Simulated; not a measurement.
# WO: magnetic states, part 2 of 4

Aim, for WO: relax the cell, then find which magnetic order is lowest.

DFT PBE, scalar-relativistic, plane waves, PAW for the base; runs at other levels say so in their headings and inputs. The steps go on from the part before. Steps at another level of theory say so in their titles or inputs.

## 3. Coarse relaxation

input.yaml reads:

```yaml
crystal:
  lattice:
    - [2.9201847343, 0.0, 0.0]
    - [-1.4600923672, 2.5289541637, 0.0]
    - [0.0, 0.0, 4.5262863382]
  atoms:
    - { symbol: W, position: [0.0, 0.0, 0.0] }
    - { symbol: W, position: [0.0, 0.0, 0.5] }
    - { symbol: O, position: [0.3333333333, 0.6666666667, 0.25] }
    - { symbol: O, position: [0.6666666667, 0.3333333333, 0.75] }
basis:
  ecutwfc: 420
kpoints:
  mp_grid: { grid: [6, 6, 4] }
hamiltonian:
  xc: pbe
scf:
  occupations: { method: gaussian, width: 0.1 }
output:
  forces: true
  stress: true
  eigenvalues: true
relax:
  adjacent_minimum: "off"
  f_tol: 0.05
  max_steps: 80
  cell: { stress_tol: 0.5 }
```

Run with:

```sh
$ dft run input.yaml --threads 1 --pin off --max-ram 2560MiB --backend cpu --events-out ev --progress --plain --runs-dir out
```

Standard output:

```text
Warning: RAYON_NUM_THREADS=1 ignored (pool sized by the plan → 1); use --threads N
Engine: dft, x86_64-unknown-linux-gnu
Pseudopotentials: kind: paw
Pseudopotential: W, paw, valence charge 14, recommended cutoff 420 eV (normal), W.paw
Pseudopotential: O, paw, valence charge 6, recommended cutoff 420 eV (normal), O.paw
Functional definition: PBE
  parameter kappa = 0.804
  parameter beta = 0.06672455060314922
  exchange = pbe_x(kappa = kappa, mu = beta*pi^2/3)
  correlation = pbe_c(beta = beta)
Crystal: 4 atoms, lattice volume = 33.427 Å³
Basis set: ecut = 420 eV, 627 PW (Γ), exchange–correlation on 40×40×64 points (8 copies of the dense FFT grid, shifted against one another)
Bands: 24, of which v1, the nominal top of the filled ones, is band 20 counted from 1 (19 counted from 0)
Symmetry: 24 space group operations
Space group: P63/mmc (ITA 194), of the structure as read, at distance tolerance 3.2e-5 Å
k-points: 21 of 144
Non-local potential: W, projectors of the file, l = 0: 3, l = 1: 2, l = 2: 2, l = 3: 1
Non-local potential: O, projectors of the file, l = 0: 2, l = 1: 2, l = 2: 1
PAW form: soft (Blöchl's): semilocal exchange-correlation on the pseudo side does not see the compensation charge
PAW one-centre angular grid: W, 590 points (default); XC on 64 Gauss nodes
PAW one-centre angular grid: O, 110 points (default); XC on 64 Gauss nodes
Initial density: superposition of atomic densities (neutral atoms: chi_scale 0, normalization atom), corrected by the library's trained network
Initial wavefunctions: pseudopotential atomic-orbital guess
Functional: x = pbe(κ = 0.804, μ = 0.2195149727645171), c = pbe(β = 0.06672455060314922)
SCF iter   1: F=—  HF=-21893.511703 eV  |F-HF|=—  |Δ(HF+E_count)|=         —  Δρ=2.09e-2  dr2=6.25e-2  ethr=1.77e-3  ⟨swp⟩=5.8  Hψ=2292  notcnv=0
preconditioner: auto → Kerker (q_TF=auto, 2.811 Å⁻¹)  [metal: Δε(μ)=0.044 eV  Ē_g=12.406 eV  σ=0.100 eV  W_gap=0.24  n_scr=10 (ndim 8)  ℏωp=31.5 eV  f_vac=0.000  D(μ)=3.58/eV (n_scr^D=42)]
SCF iter   2: F=—  HF=-21893.499114 eV  |F-HF|=—  |Δ(HF+E_count)|=   1.26e-2  Δρ=1.23e-2  dr2=2.26e-2  ethr=1.56e-4  ⟨swp⟩=1.0  Hψ=672  notcnv=0
SCF iter   3: F=—  HF=-21893.493236 eV  |F-HF|=—  |Δ(HF+E_count)|=   5.88e-3  Δρ=1.35e-3  dr2=3.87e-4  ethr=5.64e-5  ⟨swp⟩=2.7  Hψ=897  notcnv=0
SCF iter   4: F=—  HF=-21893.493225 eV  |F-HF|=—  |Δ(HF+E_count)|=   1.11e-5  Δρ=4.73e-4  dr2=3.85e-5  ethr=9.66e-7  ⟨swp⟩=2.1  Hψ=648  notcnv=0
SCF iter   5: F=—  HF=-21893.493132 eV  |F-HF|=—  |Δ(HF+E_count)|=   9.28e-5  Δρ=7.04e-5  dr2=1.10e-6  ethr=9.63e-8  ⟨swp⟩=2.4  Hψ=822  notcnv=0
SCF iter   6: F=-21893.493133 eV  HF=-21893.493133 eV  |F-HF|=3.13e-9  |Δ(HF+E_count)|=   2.08e-7  Δρ=1.05e-5  dr2=2.30e-8  ethr=2.50e-10  ⟨swp⟩=6.9  Hψ=2426  notcnv=0
SCF 1 converged in 6 iterations: F = -21893.493133 eV  dr2 = 2.30e-8
relax step   1: F+E_penalty+E_count = -21893.49313263 eV  Δ(F+E_penalty+E_count) = +0.000e0 eV  max|allowed force component| = 5.089e-17 eV/Å  Δτ_max = 0.0000 Å  P = +164.980 GPa  Ω = 33.427 Å³  (6 SCF iters, dr2 threshold 1.00e-7 eV, accepted)
Crystal: 4 atoms, lattice volume = 36.446 Å³
Basis set: ecut = 420 eV, 699 PW (Γ), exchange–correlation on 40×40×64 points (8 copies of the dense FFT grid, shifted against one another)
Initial density: handed on by an earlier stage of this run
Initial wavefunctions: those handed on with the density
iter 1 solved again at ethr=2.82e-4 eV; its pass at ethr=3.10e-3 eV (dr2=1.13e-1 eV) is discarded
SCF iter   1: F=—  HF=-21896.427771 eV  |F-HF|=—  |Δ(HF+E_count)|=         —  Δρ=1.93e-2  dr2=1.15e-1  ethr=2.82e-4  ⟨swp⟩=1.0  Hψ=2993  notcnv=0
preconditioner: auto → none  [insulator: Δε(μ)=0.185 eV  Ē_g=11.501 eV  σ=0.100 eV  W_gap=0.54  n_scr=10 (ndim 8)  ℏωp=30.1 eV  f_vac=0.000  D(μ)=2.10/eV (n_scr^D=22)  ε∞_Penn≈7.9]
SCF iter   2: F=—  HF=-21896.390888 eV  |F-HF|=—  |Δ(HF+E_count)|=   3.69e-2  Δρ=4.23e-3  dr2=2.77e-3  ethr=2.82e-4  ⟨swp⟩=2.0  Hψ=805  notcnv=0
SCF iter   3: F=—  HF=-21896.391473 eV  |F-HF|=—  |Δ(HF+E_count)|=   5.85e-4  Δρ=1.80e-3  dr2=3.62e-4  ethr=6.93e-6  ⟨swp⟩=2.3  Hψ=837  notcnv=0
SCF iter   4: F=—  HF=-21896.391639 eV  |F-HF|=—  |Δ(HF+E_count)|=   1.65e-4  Δρ=3.70e-4  dr2=3.69e-5  ethr=9.05e-7  ⟨swp⟩=2.7  Hψ=947  notcnv=0
SCF iter   5: F=—  HF=-21896.391634 eV  |F-HF|=—  |Δ(HF+E_count)|=   4.93e-6  Δρ=6.69e-5  dr2=4.27e-7  ethr=9.22e-8  ⟨swp⟩=2.0  Hψ=717  notcnv=0
SCF iter   6: F=-21896.391634 eV  HF=-21896.391634 eV  |F-HF|=7.47e-9  |Δ(HF+E_count)|=   2.68e-7  Δρ=1.44e-5  dr2=2.00e-8  ethr=1.00e-9  ⟨swp⟩=5.2  Hψ=2061  notcnv=0
SCF 2 converged in 6 iterations: F = -21896.391634 eV  dr2 = 2.00e-8
relax step   2: F+E_penalty+E_count = -21896.39163419 eV  Δ(F+E_penalty+E_count) = -2.899e0 eV  max|allowed force component| = 4.279e-17 eV/Å  Δτ_max = 0.0000 Å  P = +92.257 GPa  Ω = 36.446 Å³  energy of the carried Pulay correction = -1.309e-2 eV  (6 SCF iters, dr2 threshold 4.00e-7 eV, accepted)
Crystal: 4 atoms, lattice volume = 39.152 Å³
Basis set: ecut = 420 eV, 761 PW (Γ), exchange–correlation on 40×40×64 points (8 copies of the dense FFT grid, shifted against one another)
iter 1 solved again at ethr=2.67e-4 eV; its pass at ethr=3.10e-3 eV (dr2=1.07e-1 eV) is discarded
SCF iter   1: F=—  HF=-21898.003637 eV  |F-HF|=—  |Δ(HF+E_count)|=         —  Δρ=1.59e-2  dr2=1.10e-1  ethr=2.67e-4  ⟨swp⟩=1.0  Hψ=2933  notcnv=0
preconditioner: auto → Kerker (q_TF=auto, 2.738 Å⁻¹)  [metal: Δε(μ)=0.039 eV  Ē_g=10.837 eV  σ=0.100 eV  W_gap=0.21  n_scr=22 (ndim 8)  ℏωp=29.1 eV  f_vac=0.000  D(μ)=4.59/eV (n_scr^D=66)]
SCF iter   2: F=—  HF=-21897.981809 eV  |F-HF|=—  |Δ(HF+E_count)|=   2.18e-2  Δρ=9.19e-3  dr2=3.99e-2  ethr=2.67e-4  ⟨swp⟩=1.0  Hψ=504  notcnv=0
SCF iter   3: F=—  HF=-21897.969837 eV  |F-HF|=—  |Δ(HF+E_count)|=   1.20e-2  Δρ=1.92e-3  dr2=1.18e-3  ethr=9.98e-5  ⟨swp⟩=2.8  Hψ=884  notcnv=0
SCF iter   4: F=—  HF=-21897.969686 eV  |F-HF|=—  |Δ(HF+E_count)|=   1.52e-4  Δρ=6.52e-4  dr2=1.27e-4  ethr=2.94e-6  ⟨swp⟩=2.1  Hψ=723  notcnv=0
SCF iter   5: F=—  HF=-21897.969860 eV  |F-HF|=—  |Δ(HF+E_count)|=   1.74e-4  Δρ=1.43e-4  dr2=5.64e-6  ethr=3.18e-7  ⟨swp⟩=2.3  Hψ=652  notcnv=0
SCF iter   6: F=-21897.969861 eV  HF=-21897.969861 eV  |F-HF|=7.21e-9  |Δ(HF+E_count)|=   1.46e-6  Δρ=2.86e-5  dr2=2.93e-7  ethr=1.00e-9  ⟨swp⟩=3.7  Hψ=2278  notcnv=0
SCF 3 converged in 6 iterations: F = -21897.969861 eV  dr2 = 2.93e-7
relax step   3: F+E_penalty+E_count = -21897.96986124 eV  Δ(F+E_penalty+E_count) = -1.578e0 eV  max|allowed force component| = 1.110e-16 eV/Å  Δτ_max = 0.0000 Å  P = +49.374 GPa  Ω = 39.152 Å³  energy of the carried Pulay correction = -2.390e-2 eV  (6 SCF iters, dr2 threshold 4.00e-7 eV, accepted)
[... from here on, the SCF cycles and remarks between the steps are left out ...]
relax step   4: F+E_penalty+E_count = -21898.84792927 eV  Δ(F+E_penalty+E_count) = -8.781e-1 eV  max|allowed force component| = 1.249e-16 eV/Å  Δτ_max = 0.0000 Å  P = +21.558 GPa  Ω = 41.239 Å³  energy of the carried Pulay correction = -3.171e-2 eV  (6 SCF iters, dr2 threshold 4.00e-7 eV, accepted)
relax step   5: F+E_penalty+E_count = -21899.34321411 eV  Δ(F+E_penalty+E_count) = -4.953e-1 eV  max|allowed force component| = 1.619e-16 eV/Å  Δτ_max = 0.0000 Å  P = +15.788 GPa  Ω = 41.105 Å³  energy of the carried Pulay correction = -3.124e-2 eV  (7 SCF iters, dr2 threshold 4.00e-7 eV, accepted)
relax step   6: F+E_penalty+E_count = -21899.69158423 eV  Δ(F+E_penalty+E_count) = -3.484e-1 eV  max|allowed force component| = 5.089e-17 eV/Å  Δτ_max = 0.0000 Å  P = +6.631 GPa  Ω = 41.481 Å³  energy of the carried Pulay correction = -3.263e-2 eV  (6 SCF iters, dr2 threshold 4.00e-7 eV, accepted)
relax step   7: F+E_penalty+E_count = -21899.83823423 eV  Δ(F+E_penalty+E_count) = -1.466e-1 eV  max|allowed force component| = 6.476e-17 eV/Å  Δτ_max = 0.0000 Å  P = -2.709 GPa  Ω = 41.746 Å³  energy of the carried Pulay correction = -3.361e-2 eV  (6 SCF iters, dr2 threshold 4.00e-7 eV, accepted)
relax step   8: F+E_penalty+E_count = -21899.79989446 eV  Δ(F+E_penalty+E_count) = +3.834e-2 eV  max|allowed force component| = 4.279e-17 eV/Å  Δτ_max = 0.0000 Å  P = +3.848 GPa  Ω = 40.443 Å³  energy of the carried Pulay correction = -2.888e-2 eV  (6 SCF iters, dr2 threshold 4.00e-7 eV, rejected (line search))
relax step   9: F+E_penalty+E_count = -21899.87254189 eV  Δ(F+E_penalty+E_count) = -3.431e-2 eV  max|allowed force component| = 3.238e-17 eV/Å  Δτ_max = 0.0000 Å  P = -1.082 GPa  Ω = 41.264 Å³  energy of the carried Pulay correction = -3.188e-2 eV  (7 SCF iters, accepted)
relax step  10: F+E_penalty+E_count = -21899.87342863 eV  Δ(F+E_penalty+E_count) = -8.867e-4 eV  max|allowed force component| = 8.327e-17 eV/Å  Δτ_max = 0.0000 Å  P = -0.092 GPa  Ω = 41.144 Å³  energy of the carried Pulay correction = -3.144e-2 eV  (6 SCF iters, dr2 threshold 4.00e-7 eV, accepted)
relax step  11: F+E_penalty+E_count = -21900.45615757 eV  Δ(F+E_penalty+E_count) = -5.827e-1 eV  max|allowed force component| = 7.864e-17 eV/Å  Δτ_max = 0.0000 Å  P = +12.893 GPa  Ω = 41.144 Å³  stress off target by 3.10e1 GPa  SCF on the basis re-selected at this cell (its energy is not comparable with the rows above)  (6 SCF iters)
relax step  12: F+E_penalty+E_count = -21900.63177051 eV  Δ(F+E_penalty+E_count) = -1.756e-1 eV  max|allowed force component| = 2.891e-17 eV/Å  Δτ_max = 0.0000 Å  P = +8.318 GPa  Ω = 41.777 Å³  energy of the carried Pulay correction = -2.660e-3 eV  (6 SCF iters, dr2 threshold 4.00e-7 eV, accepted)
relax step  13: F+E_penalty+E_count = -21900.73691416 eV  Δ(F+E_penalty+E_count) = -1.051e-1 eV  max|allowed force component| = 2.429e-17 eV/Å  Δτ_max = 0.0000 Å  P = +3.552 GPa  Ω = 42.667 Å³  energy of the carried Pulay correction = -6.953e-3 eV  (6 SCF iters, dr2 threshold 4.00e-7 eV, accepted)
relax step  14: F+E_penalty+E_count = -21900.74191442 eV  Δ(F+E_penalty+E_count) = -5.000e-3 eV  max|allowed force component| = 5.320e-17 eV/Å  Δτ_max = 0.0000 Å  P = -0.009 GPa  Ω = 43.245 Å³  energy of the carried Pulay correction = -1.015e-2 eV  (6 SCF iters, dr2 threshold 4.00e-7 eV, accepted)
relax step  15: F+E_penalty+E_count = -21900.75994308 eV  Δ(F+E_penalty+E_count) = -1.803e-2 eV  max|allowed force component| = 7.401e-17 eV/Å  Δτ_max = 0.0000 Å  P = +0.193 GPa  Ω = 43.245 Å³  stress off target by 1.35e0 GPa  SCF on the basis re-selected at this cell (its energy is not comparable with the rows above)  (6 SCF iters)
relax step  16: F+E_penalty+E_count = -21900.76055859 eV  Δ(F+E_penalty+E_count) = -6.155e-4 eV  max|allowed force component| = 3.701e-17 eV/Å  Δτ_max = 0.0000 Å  P = +0.096 GPa  Ω = 43.303 Å³  energy of the carried Pulay correction = -1.749e-4 eV  (6 SCF iters, dr2 threshold 4.00e-7 eV, accepted)
iter 1 solved again at ethr=9.74e-9 eV; its pass at ethr=3.10e-3 eV (dr2=3.90e-6 eV) is discarded
SCF iter   1: F=—  HF=-21900.760525 eV  |F-HF|=—  |Δ(HF+E_count)|=         —  Δρ=2.09e-5  dr2=2.19e-8  ethr=9.74e-9  ⟨swp⟩=3.9  Hψ=3841  notcnv=0
preconditioner: auto → Kerker (q_TF=auto, 2.692 Å⁻¹)  [metal: Δε(μ)=0.008 eV  Ē_g=9.716 eV  σ=0.100 eV  W_gap=0.04  n_scr=10 (ndim 8)  ℏωp=27.6 eV  f_vac=0.000  D(μ)=4.28/eV (n_scr^D=50)]
SCF iter   2: F=—  HF=-21900.760523 eV  |F-HF|=—  |Δ(HF+E_count)|=   1.90e-6  Δρ=1.11e-5  dr2=6.22e-9  ethr=5.47e-11  ⟨swp⟩=2.0  Hψ=738  notcnv=0
iter 3 did not close the SCF: its close was put off for the readings that it lacked (scf_convergence_deferred on its scf_iter line)
SCF iter   3: F=-21900.760523 eV  HF=-21900.760523 eV  |F-HF|=2.91e-11  |Δ(HF+E_count)|=   2.48e-8  Δρ=4.14e-7  dr2=5.50e-11  ethr=1.55e-11  ⟨swp⟩=2.0  Hψ=744  notcnv=0
iter 4 did not close the SCF: its close was put off for the readings that it lacked (scf_convergence_deferred on its scf_iter line)
SCF iter   4: F=-21900.760523 eV  HF=-21900.760523 eV  |F-HF|=3.64e-12  |Δ(HF+E_count)|=  3.27e-11  Δρ=1.84e-7  dr2=1.55e-11  ethr=1.00e-12  ⟨swp⟩=1.0  Hψ=504  notcnv=0
iter 5 did not close the SCF: its close was put off for the readings that it lacked (scf_convergence_deferred on its scf_iter line)
SCF iter   5: F=-21900.760523 eV  HF=-21900.760523 eV  |F-HF|=1.82e-11  |Δ(HF+E_count)|=  1.46e-11  Δρ=4.33e-8  dr2=4.98e-13  ethr=1.00e-12  ⟨swp⟩=1.0  Hψ=504  notcnv=0
iter 6 did not close the SCF: its close was put off for the readings that it lacked (scf_convergence_deferred on its scf_iter line)
SCF iter   6: F=-21900.760523 eV  HF=-21900.760523 eV  |F-HF|=7.28e-12  |Δ(HF+E_count)|=  1.46e-11  Δρ=1.31e-8  dr2=7.27e-14  ethr=1.00e-12  ⟨swp⟩=1.0  Hψ=504  notcnv=0
SCF iter   7: F=-21900.760523 eV  HF=-21900.760523 eV  |F-HF|=1.09e-11  |Δ(HF+E_count)|=  1.09e-11  Δρ=4.80e-9  dr2=6.45e-15  ethr=1.00e-12  ⟨swp⟩=1.0  Hψ=1092  notcnv=0
SCF 17 converged in 7 iterations: F = -21900.760523 eV  dr2 = 6.45e-15
relax step  17: F+E_penalty+E_count = -21900.76052280 eV  Δ(F+E_penalty+E_count) = +3.579e-5 eV  max|allowed force component| = 2.082e-17 eV/Å  Δτ_max = 0.0000 Å  P = +0.097 GPa  Ω = 43.303 Å³  stress off target by 1.17e-1 GPa  SCF on the basis re-selected at this cell (its energy is not comparable with the rows above)  (7 SCF iters)
basis re-selected at this cell: Δ(F+E_penalty+E_count) = +3.579e-5 eV, ΔP = +0.000 GPa vs the last step (what re-selecting the basis moved, of the pressure what is left beyond the Pulay correction that the steps carried, after the strain that the cell walked since its last selection, with what the two solves' SCF thresholds leave and, on support functions, any second-order correction that the steps lacked; it is no measure of the basis error at this ecutwfc). This SCF's stress stands 1.17e-1 GPa from its target on what of the cell is left free (relax.cell.stress_tol is 5.00e-1 GPa) and its largest allowed force component is 2.08e-17 eV/Å (relax.f_tol is 5.00e-2 eV/Å): within both
SCF converged after 7 iterations
Free energy (F): -21900.760523 eV
Harris-Foulkes:  -21900.760523 eV  (|F-HF|=1.09e-11)
Internal energy: -21900.739117 eV  (E = F + TS)
E sigma→0 (E₀):  -21900.749820 eV
Entropy (-TS):   -0.021406 eV (-5.351 meV/atom)
Fermi energy:    21.130889 eV
--- Per-component energies (eV) ---
  E_band       = -130.318246
  E_kinetic    = 1255.315305
  E_local      = -1658.103635  (includes V_loc(G=0)·N_el)
  E_nonlocal   = 99.680149
  E_hartree    = 580.214868
  E_xc         = -680.886840
  E_vxc        = -665.455675  (∫ρ·V_xc dr)
  E_paw        = -17441.552281  (= ΣΔE_a)
  E_vpaw       = -322.188739  (= ΣTr[D̂ρ^β])
  E_aug_tail   = 0.004610  (compensation charges beyond the density's cutoff)
  E_ewald      = -4055.411294
  E_smearing   = -0.021406  (= −TS)
  E_closure    = 0.000000  (closes the sum)
  Σ components = -21900.760523   (vs F -21900.760523, Δ=0.00e0)
--- Forces (eV/Å), atoms counted from 1 ---
  atom   1  W      0.00000000     0.00000000    -0.00000000
  atom   2  W     -0.00000000     0.00000000     0.00000000
  atom   3  O      0.00000000     0.00000000     0.00000000
  atom   4  O      0.00000000    -0.00000000     0.00000000
  max |Σ_I F_I| component: 2.78e-17 eV/Å
--- Stress (GPa, compression-positive) ---
        0.116744      -0.000000       0.000000
       -0.000000       0.116744       0.000000
        0.000000       0.000000       0.056783
  P = ⅓ Tr σ = 0.0968 GPa (0.968 kbar)
--- Band table (eV; the first three rows and the last of 21) ---
  k-point 0: bands = ["-54.1175", "-54.1083", "-19.0384", "-18.7361", "-17.6784", "-17.6784", "-17.6604", "-17.6604", "-1.6183", "-0.5272", "10.0995", "14.0365", "14.5597", "14.5597", "14.8660", "15.9244", "15.9244", "18.7072", "19.5242", "19.5242", "20.3230", "20.3230", "20.3769", "22.8333"]
  k-point 1: bands = ["-54.1162", "-54.1096", "-18.9953", "-18.7816", "-17.6758", "-17.6758", "-17.6631", "-17.6631", "-1.4689", "-0.6994", "10.4768", "12.8721", "14.7119", "14.7119", "15.6509", "15.6509", "15.9317", "18.2534", "19.8015", "19.8015", "20.3295", "20.3295", "20.9422", "22.8127"]
  k-point 2: bands = ["-54.1129", "-54.1129", "-18.8896", "-18.8896", "-17.6695", "-17.6695", "-17.6695", "-17.6695", "-1.0954", "-1.0954", "11.4900", "11.4900", "15.1272", "15.1272", "15.1272", "15.1272", "17.1914", "17.1914", "20.2083", "20.2083", "20.2083", "20.2083", "22.3877", "22.3877"]
  k-point 20: bands = ["-54.0109", "-54.0109", "-18.6597", "-18.6597", "-18.4347", "-18.4347", "-18.4235", "-18.4235", "-0.1550", "-0.1550", "11.8455", "11.8455", "12.7316", "12.7316", "13.0686", "13.0686", "19.0465", "19.0465", "20.8685", "20.8685", "21.3290", "21.3290", "22.3845", "22.3845"]
--- Relaxed structure (14 steps of the walk, 13 accepted, 3 SCFs on fresh bases) ---
  F+E_penalty+E_count = -21900.76052280 eV   max|allowed force component| = 2.082e-17 eV/Å   (the final SCF, on the basis selected at the relaxed cell)
  cell:  # Å, volume = 43.3027 Å³
    - [2.799389419701297, 2.7673426270462734e-11, 0.0]
    - [-1.3996947098746142, 2.424342352532864, 0.0]
    - [0.0, 0.0, 6.380542409952941]
  atoms:
    - { symbol: W, position: [3.117580331112857e-34, -9.57765596510326e-35, -2.2256626810210146e-36] }
    - { symbol: W, position: [3.0776059260531528e-34, -1.3846511554925277e-34, 0.49999999999999994] }
    - { symbol: O, position: [0.3333333333333333, 0.6666666666666667, 0.24999999999999997] }
    - { symbol: O, position: [0.6666666666666665, 0.3333333333333333, 0.7499999999999999] }
```

Wall time 17 s (1 thread of Intel Xeon Platinum 8488C (Sapphire Rapids), shared host); peak memory 0.38 GiB.

Relaxation path:

| step | energy from step 1 (eV/cell) | largest force component (eV/Å) | pressure (GPa) | volume (Å³) |
| --- | --- | --- | --- | --- |
| 1 | 0.0000 | 0.0000 | 164.98 | 33.43 |
| 2 | -2.8985 | 0.0000 | 92.26 | 36.45 |
| 3 | -4.4767 | 0.0000 | 49.37 | 39.15 |
| 4 | -5.3548 | 0.0000 | 21.56 | 41.24 |
| 5 | -5.8501 | 0.0000 | 15.79 | 41.10 |
| 6 | -6.1985 | 0.0000 | 6.63 | 41.48 |
| 7 | -6.3451 | 0.0000 | -2.71 | 41.75 |
| 8 | -6.3068 | 0.0000 | 3.85 | 40.44 |
| 9 | -6.3794 | 0.0000 | -1.08 | 41.26 |
| 10 | -6.3803 | 0.0000 | -0.09 | 41.14 |
| 11 | -6.9630 | 0.0000 | 12.89 | 41.14 |
| 12 | -7.1386 | 0.0000 | 8.32 | 41.78 |
| 13 | -7.2438 | 0.0000 | 3.55 | 42.67 |
| 14 | -7.2488 | 0.0000 | -0.01 | 43.24 |
| 15 | -7.2668 | 0.0000 | 0.19 | 43.24 |
| 16 | -7.2674 | 0.0000 | 0.10 | 43.30 |
| 17 | -7.2674 | 0.0000 | 0.10 | 43.30 |

Step 1 is the start. Steps 11, 15, 17 each repeat the geometry before them on a plane-wave basis chosen anew, so the energy can jump there without any move. Step 8 was tried and not accepted.

|  | before | after | change |
| --- | --- | --- | --- |
| a (Å) | 2.920 | 2.799 | -4.1 % |
| b (Å) | 2.920 | 2.799 | -4.1 % |
| c (Å) | 4.526 | 6.381 | +41.0 % |
| volume (Å³/atom) | 8.36 | 10.83 | +29.5 % |
| shortest distance (Å) | 2.031 | 2.271 | +11.8 % |
| space group (0.01 Å) | P6_3/mmc | P6_3/mmc | same |

Forces and stress were held to the start's 24 operations: a distortion of lower symmetry was not tested.

(Part 2 of 4 ends here.)
